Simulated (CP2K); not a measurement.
# CH6O2Si (SMILES C[SiH](O)O) at PBE/TZV2P-MOLOPT-PBE-GTH (core potential)

What is the energy change on altering one bond length of CH6O2Si at PBE/TZV2P-MOLOPT-PBE-GTH (core potential)? 

The calculation is run with CP2K 2026.2.

1 further run of the same task is left out (set aside as unsound or not needed).

### Step 1. The structure to begin with

CH6O2Si: 10 atoms, total charge 0, spin state singlet. SMILES: `C[SiH](O)O`. Geometry: relaxed at PBE0-D4/def2-TZVP. This is one conformer, not always the lowest.

Bond lengths: C1–Si2 1.852 Å, Si2–O3 1.647 Å, Si2–O4 1.646 Å, C1–H5 1.093 Å, C1–H6 1.093 Å, C1–H7 1.092 Å, Si2–H8 1.484 Å, O3–H9 0.958 Å, O4–H10 0.958 Å. Some angles: C1–Si2–O3 105.2°, C1–Si2–O4 112.8°, O3–Si2–O4 112.2°, C1–Si2–H8 113.0°, O3–Si2–H8 110.8°, O4–Si2–H8 103.1°, Si2–C1–H5 111.0°, Si2–C1–H6 110.6°, Si2–C1–H7 110.8°, Si2–O3–H9 117.2°.

### Step 2. A single-point energy at PBE/TZV2P-MOLOPT-PBE-GTH (core potential)

molecule.xyz

```xyz
10

C     -1.293000     0.347800    -0.146400
Si     0.517500     0.180000     0.206800
O      0.650400    -1.156000     1.160800
O      1.425000     0.058500    -1.161600
H     -1.681100    -0.549800    -0.635600
H     -1.853400     0.489100     0.780800
H     -1.484400     1.203800    -0.797400
H      1.088600     1.369900     0.884700
H      1.521500    -1.366900     1.499800
H      1.192100    -0.627600    -1.788900
```

qs.inp

```
&GLOBAL
   PROJECT_NAME qs
   RUN_TYPE ENERGY
   PRINT_LEVEL MEDIUM
&END GLOBAL

&FORCE_EVAL
   METHOD QS
   &DFT
      BASIS_SET_FILE_NAME BASIS_MOLOPT_UZH
      POTENTIAL_FILE_NAME POTENTIAL_UZH
      CHARGE 0
      MULTIPLICITY 1
      &QS
         METHOD GPW
         EPS_DEFAULT 1.0E-10
      &END QS
      &MGRID
         CUTOFF 400
         REL_CUTOFF 50
         NGRIDS 4
      &END MGRID
      &POISSON
         PERIODIC NONE
         POISSON_SOLVER MULTIPOLE
      &END POISSON
      &SCF
         SCF_GUESS ATOMIC
         EPS_SCF 1.0E-06
         MAX_SCF 80
         ADDED_MOS 5
         &DIAGONALIZATION
            ALGORITHM STANDARD
         &END DIAGONALIZATION
         &MIXING
            METHOD BROYDEN_MIXING
            ALPHA 0.3
            NBUFFER 8
         &END MIXING
      &END SCF
      &XC
         &XC_FUNCTIONAL PBE
         &END XC_FUNCTIONAL
      &END XC
      &PRINT
         &MOMENTS
            PERIODIC F
            REFERENCE COM
            MAX_MOMENT 1
         &END MOMENTS
         &MO ON
            ENERGIES T
            OCCUPATION_NUMBERS T
            NDIGITS 6
            &EACH
               QS_SCF 0
            &END EACH
            ADD_LAST NUMERIC
         &END MO
         &HIRSHFELD OFF
         &END HIRSHFELD
      &END PRINT
   &END DFT
   &SUBSYS
      &CELL
         ABC [angstrom] 10.4 9.7 10.3
         PERIODIC NONE
      &END CELL
      &TOPOLOGY
         COORD_FILE_NAME molecule.xyz
         COORD_FILE_FORMAT XYZ
         &CENTER_COORDINATES
         &END CENTER_COORDINATES
      &END TOPOLOGY
      &KIND C
         BASIS_SET TZV2P-MOLOPT-PBE-GTH-q4
         POTENTIAL GTH-PBE-q4
      &END KIND
      &KIND Si
         BASIS_SET TZV2P-MOLOPT-PBE-GTH-q4
         POTENTIAL GTH-PBE-q4
      &END KIND
      &KIND O
         BASIS_SET TZV2P-MOLOPT-PBE-GTH-q6
         POTENTIAL GTH-PBE-q6
      &END KIND
      &KIND H
         BASIS_SET TZV2P-MOLOPT-PBE-GTH-q1
         POTENTIAL GTH-PBE-q1
      &END KIND
   &END SUBSYS
&END FORCE_EVAL
```

Launch:

```
$ OMP_NUM_THREADS=1 cp2k.psmp -i qs.inp > qs.out 2>&1
```

Standard output:

```text
CP2K| version string:                                       CP2K version 2026.2
[...]
 GLOBAL| Method name                                                        CP2K
[...]
 GLOBAL| Run type                                                         ENERGY
[...]
 DFT| Spin restricted Kohn-Sham (RKS) calculation                            RKS
 DFT| Multiplicity                                                             1
[...]
 DFT| Charge                                                                   0
[...]
 FUNCTIONAL| PBE:
 QS| Method:                                                                 GPW
[...]
 QS| Density cutoff [a.u.]:                                                200.0
[...]
 QS| Relative density cutoff [a.u.]:                                        25.0
[...]
                             - Atoms:                                         10
[...]
                             - Spherical basis functions:                    200
[...]
 Number of electrons:                                                         26
[...]
     1 NoMix/Diag. 0.30E+00    2.2     0.78870080       -44.8316000870 -4.48E+01
[...]
    23 Broy./Diag. 0.30E+00    3.6     0.00000054       -45.3356111211  1.71E-07
  *** SCF run converged in    23 steps ***
[...]
  Overlap energy of the core charge distribution:               0.00000098362643
  Self energy of the core charge distribution:               -115.11126777899752
  Core Hamiltonian energy:                                     33.40511371264243
  Hartree energy:                                              48.60395593105641
  Exchange-correlation energy:                                -12.23341396937959
  Total energy:                                               -45.33561112105183
[...]
                     Mulliken Population Analysis
 #  Atom  Element  Kind  Atomic population                           Net charge
       1     C        1          4.037430                             -0.037430
       2     Si       2          3.274979                              0.725021
       3     O        3          6.414429                             -0.414429
       4     O        3          6.402188                             -0.402188
       5     H        4          1.007543                             -0.007543
       6     H        4          0.999269                              0.000731
       7     H        4          1.006577                             -0.006577
       8     H        4          1.110444                             -0.110444
       9     H        4          0.870911                              0.129089
      10     H        4          0.876230                              0.123770
 # Total charge                             26.000000                  0.000000
[...]
  Dipole moment [Debye]
    X= -0.2274020E+00 Y= -0.7534391E+00 Z= -0.4003073E+00  Total=      0.8829655
 ENERGY| Total FORCE_EVAL ( QS ) energy [hartree]            -45.335611121051826
[...]
```

Wall time 76 s (1 thread of Intel Xeon at 2.70GHz, shared host); peak memory 1.4 GiB.

### Step 3. The distorted shape at the same level

molecule.xyz

```xyz
10

C     -1.208918     0.326600    -0.285516
Si     0.601582     0.158800     0.067684
O      0.734482    -1.177200     1.021684
O      1.509082     0.037300    -1.300716
H     -1.597018    -0.571000    -0.774716
H     -1.853400     0.489100     0.780800
H     -1.400318     1.182600    -0.936516
H      1.172682     1.348700     0.745584
H      1.605582    -1.388100     1.360684
H      1.276182    -0.648800    -1.928016
```

molecule.inp

```
&GLOBAL
  PROJECT_NAME molecule
  RUN_TYPE ENERGY
  PRINT_LEVEL MEDIUM
&END GLOBAL

&FORCE_EVAL
  METHOD QS
  &DFT
    BASIS_SET_FILE_NAME BASIS_MOLOPT_UZH
    POTENTIAL_FILE_NAME POTENTIAL_UZH
    CHARGE 0
    MULTIPLICITY 1
    &QS
      METHOD GPW
      EPS_DEFAULT 1.0E-10
    &END QS
    &MGRID
      CUTOFF 400
      REL_CUTOFF 50
      NGRIDS 4
    &END MGRID
    &POISSON
      PERIODIC NONE
      POISSON_SOLVER MULTIPOLE
    &END POISSON
    &SCF
      SCF_GUESS ATOMIC
      EPS_SCF 1.0E-06
      MAX_SCF 40
      &OT ON
        MINIMIZER DIIS
        PRECONDITIONER FULL_ALL
      &END OT
      &OUTER_SCF
        EPS_SCF 1.0E-06
        MAX_SCF 10
      &END OUTER_SCF
    &END SCF
    &XC
      &XC_FUNCTIONAL PBE
      &END XC_FUNCTIONAL
    &END XC
    &PRINT
      &MOMENTS
        PERIODIC F
        REFERENCE COM
        MAX_MOMENT 1
      &END MOMENTS
      &MO_CUBES
        NLUMO 5
        NHOMO -1
        WRITE_CUBE F
      &END MO_CUBES
      &HIRSHFELD OFF
      &END HIRSHFELD
    &END PRINT
  &END DFT
  &SUBSYS
    &CELL
      ABC [angstrom] 10.5 9.7 10.3
      PERIODIC NONE
    &END CELL
    &TOPOLOGY
      COORD_FILE_NAME molecule.xyz
      COORD_FILE_FORMAT XYZ
      &CENTER_COORDINATES
      &END CENTER_COORDINATES
    &END TOPOLOGY
    &KIND C
      BASIS_SET TZV2P-MOLOPT-PBE-GTH-q4
      POTENTIAL GTH-PBE-q4
    &END KIND
    &KIND Si
      BASIS_SET TZV2P-MOLOPT-PBE-GTH-q4
      POTENTIAL GTH-PBE-q4
    &END KIND
    &KIND O
      BASIS_SET TZV2P-MOLOPT-PBE-GTH-q6
      POTENTIAL GTH-PBE-q6
    &END KIND
    &KIND H
      BASIS_SET TZV2P-MOLOPT-PBE-GTH-q1
      POTENTIAL GTH-PBE-q1
    &END KIND
  &END SUBSYS
&END FORCE_EVAL
```

Launch:

```
$ OMP_NUM_THREADS=1 cp2k.psmp -i molecule.inp -o molecule.out
```

Standard output, shortened:

```text
CP2K| version string:                                       CP2K version 2026.2
[...]
 GLOBAL| Method name                                                        CP2K
[...]
 GLOBAL| Run type                                                         ENERGY
[...]
 DFT| Spin restricted Kohn-Sham (RKS) calculation                            RKS
 DFT| Multiplicity                                                             1
[...]
 DFT| Charge                                                                   0
[...]
 FUNCTIONAL| PBE:
 QS| Method:                                                                 GPW
[...]
 QS| Density cutoff [a.u.]:                                                200.0
[...]
 QS| Relative density cutoff [a.u.]:                                        25.0
[...]
                             - Atoms:                                         10
[...]
                             - Spherical basis functions:                    200
[...]
 Number of electrons:                                                         26
[...]
     1 OT DIIS     0.15E+00    2.1     0.10712101       -42.5419784152 -4.25E+01
[...]
    27 OT DIIS     0.15E+00    3.0     0.00000073       -45.3248707583 -2.15E-10
  *** SCF run converged in    27 steps ***
[...]
  Overlap energy of the core charge distribution:               0.00000068627456
  Self energy of the core charge distribution:               -115.11126777899752
  Core Hamiltonian energy:                                     33.26529326477848
  Hartree energy:                                              48.70527546503219
  Exchange-correlation energy:                                -12.18417239538504
  Total energy:                                               -45.32487075829732
[...]
                     Mulliken Population Analysis
 #  Atom  Element  Kind  Atomic population                           Net charge
       1     C        1          4.024313                             -0.024313
       2     Si       2          3.275140                              0.724860
       3     O        3          6.413064                             -0.413064
       4     O        3          6.401342                             -0.401342
[...]
  Dipole moment [Debye]
    X= -0.1730644E+00 Y= -0.7679896E+00 Z= -0.4705967E+00  Total=      0.9171807
[...]
 HOMO - LUMO gap [eV] :    6.728380
 ENERGY| Total FORCE_EVAL ( QS ) energy [hartree]            -45.324870758297322
[...]
```

It took 76 s on 1 thread of Intel Xeon at 2.70GHz, shared host; peak memory 0.84 GiB.

### Step 4. Results

At PBE/TZV2P-MOLOPT-PBE-GTH (core potential):

| quantity | value |
| --- | --- |
| first shape: total energy | -45.33561 Eh |
| first shape: dipole moment | 0.88 D |
| first shape: HOMO energy | -7.08 eV |
| first shape: LUMO energy | -0.31 eV |
| first shape: HOMO–LUMO gap | 6.77 eV |
| distorted shape: total energy | -45.32487 Eh |
| distorted shape: dipole moment | 0.92 D |
| distorted shape: HOMO energy | -7.09 eV |
| distorted shape: LUMO energy | -0.36 eV |
| distorted shape: HOMO–LUMO gap | 6.73 eV |
| energy change with the C1–H6 bond stretched from 1.093 to 1.257 Å | 0.292 eV |

**Reading.** With the C1–H6 bond stretched from 1.093 to 1.257 Å the energy rises by 0.29 eV (6.7 kcal/mol). The first shape isn't relaxed at this level, so the change isn't measured from a minimum.
